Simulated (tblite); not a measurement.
**GaBNH4BrO (SMILES OB[NH][GaH][Br]) at GFN1-xTB (GBSA chcl3)**

Aim: the charge distribution of GaBNH4BrO. 

The calculation is run with tblite 0.8.0.

7 further runs of the same task are left out: 7 set aside as unsound or not needed.

## (1) The structure to begin with

The species is GaBNH4BrO (9 atoms), meant as a singlet with charge 0. As SMILES, `OB[NH][GaH][Br]`. Geometry: embedded from SMILES. This is one conformer, not always the lowest.

Bond lengths: O1–B2 1.453 Å, B2–N3 1.531 Å, N3–Ga4 1.925 Å, Ga4–Br5 2.644 Å, O1–H6 0.982 Å, B2–H7 1.192 Å, N3–H8 1.053 Å, Ga4–H9 1.482 Å. Angles: O1–B2–N3 123.3°, B2–N3–Ga4 122.4°, N3–Ga4–Br5 108.1°, O1–B2–H7 118.7°, N3–B2–H7 113.6°, B2–O1–H6 114.4°, B2–N3–H8 104.7°, Ga4–N3–H8 94.2°, N3–Ga4–H9 139.5°, Br5–Ga4–H9 112.4°.

## (2) The charge distribution at GFN1-xTB (GBSA chcl3)

File run.py:

```python
import json
import numpy as np
from tblite.interface import Calculator
from rdkit import Chem
from rdkit.Chem import AllChem

mol = Chem.AddHs(Chem.MolFromSmiles('OB[NH][GaH][Br]'))
AllChem.EmbedMolecule(mol, randomSeed=6200)
symbols = [a.GetSymbol() for a in mol.GetAtoms()]
numbers = np.array([a.GetAtomicNum() for a in mol.GetAtoms()])
positions = mol.GetConformer().GetPositions() / 0.5291772

calculator = Calculator("GFN1-xTB", numbers, positions, charge=0, uhf=0)
calculator.set("verbosity", 0)
calculator.add("spin-polarization", 1.0)
calculator.add("gbsa-solvation", "chcl3")
calculator.add("bond-orders")
calculator.add("molecular-multipoles")
sp = calculator.singlepoint()

thr = 0.3
print(f"Energy: {sp.get('energy') * 2625.4996:.8f} kJ/mol")
eps = np.atleast_2d(sp.get("orbital-energies")) * 27.211386
occ = np.atleast_2d(sp.get("orbital-occupations"))
filled = occ.sum(axis=0) if eps.shape[0] == 1 else occ[0]
homo = np.nonzero(filled > 0.5)[0].max()
print(f"HOMO {eps[0, homo]:.4f} eV")
if homo + 1 < eps.shape[1]:
    print(f"LUMO {eps[0, homo + 1]:.4f} eV, gap {eps[0, homo + 1] - eps[0, homo]:.4f} eV")
mu = sp.get("dipole") * 2.541746
print(f"dipole: {np.linalg.norm(mu):.4f} D, components " + " ".join(f"{c:.4f}" for c in mu))
q = sp.get("charges")
print("atom     charge    atomic energy/Eh")
for i, (s, e) in enumerate(zip(symbols, sp.get("energies"))):
    print(f"{s:<2}{i + 1:<3} {q[i]:9.4f} {e:14.6f}")
bo = sp.get("bond-orders")
bo = bo[..., 0] if bo.ndim == 3 else bo
print("Wiberg-Mayer bond orders above {}:".format(thr))
for i in range(len(symbols)):
    for k in range(i):
        if bo[i, k] > thr:
            print(f"  {symbols[k]}{k + 1}-{symbols[i]}{i + 1}  {bo[i, k]:.3f}")
print("traceless quadrupole (xx xy yy xz yz zz, e bohr^2):", np.round(sp.get("quadrupole"), 4))
out = {k: np.asarray(sp.get(k)).tolist() for k in ("energy", "gradient", "charges", "dipole", "orbital-energies", "orbital-occupations", "bond-orders", "energies", "quadrupole")}
out.update(symbols=symbols, positions=(positions * 0.529177210903).tolist())
json.dump(out, open("results.json", "w"))
```

On the command line:

```sh
python run.py
```

Standard output:

```text
[18:16:48] UFFTYPER: Unrecognized atom type: Ga2+3 (3)
Energy: -43971.27540001 kJ/mol
HOMO -11.0263 eV
LUMO -7.0103 eV, gap 4.0160 eV
dipole: 4.5832 D, components -3.9100 2.2612 -0.7776
atom     charge    atomic energy/Eh
O 1     -0.6167      -4.835168
B 2      0.4831      -1.393911
N 3     -0.5393      -3.308041
Ga4      0.3800      -1.337277
Br5     -0.1782      -3.943624
H 6      0.3705      -0.431040
H 7     -0.0819      -0.523624
H 8      0.2157      -0.467324
H 9     -0.0333      -0.507766
Wiberg-Mayer bond orders above 0.3:
traceless quadrupole (xx xy yy xz yz zz, e bohr^2): [-14.3169   5.8281   4.6287  19.0473 -11.5496   9.6882]
```

Run time: 0.32 s. Hardware: 1 thread of Intel Xeon Platinum 8259CL at 2.50GHz (Skylake/Cascade Lake), shared host.

Atomic charges (e):

| atom | Mulliken |
| --- | --- |
| O1 | -0.617 |
| B2 | +0.483 |
| N3 | -0.539 |
| Ga4 | +0.380 |
| Br5 | -0.178 |
| H6 | +0.371 |
| H7 | -0.082 |
| H8 | +0.216 |
| H9 | -0.033 |

## (3) What came out

At GFN1-xTB (GBSA chcl3):

```
                quantity         value
            total energy  -16.74777 Eh
           dipole moment        4.58 D
             HOMO energy     -11.03 eV
             LUMO energy      -7.01 eV
           HOMO–LUMO gap       4.02 eV
largest force on an atom    2.606 eV/Å
```

What this shows: Mulliken charges run from -0.62 on O1 to +0.48 on B2. The largest force is 2.61 eV/Å: the shape isn't a stationary point for this species at this level.
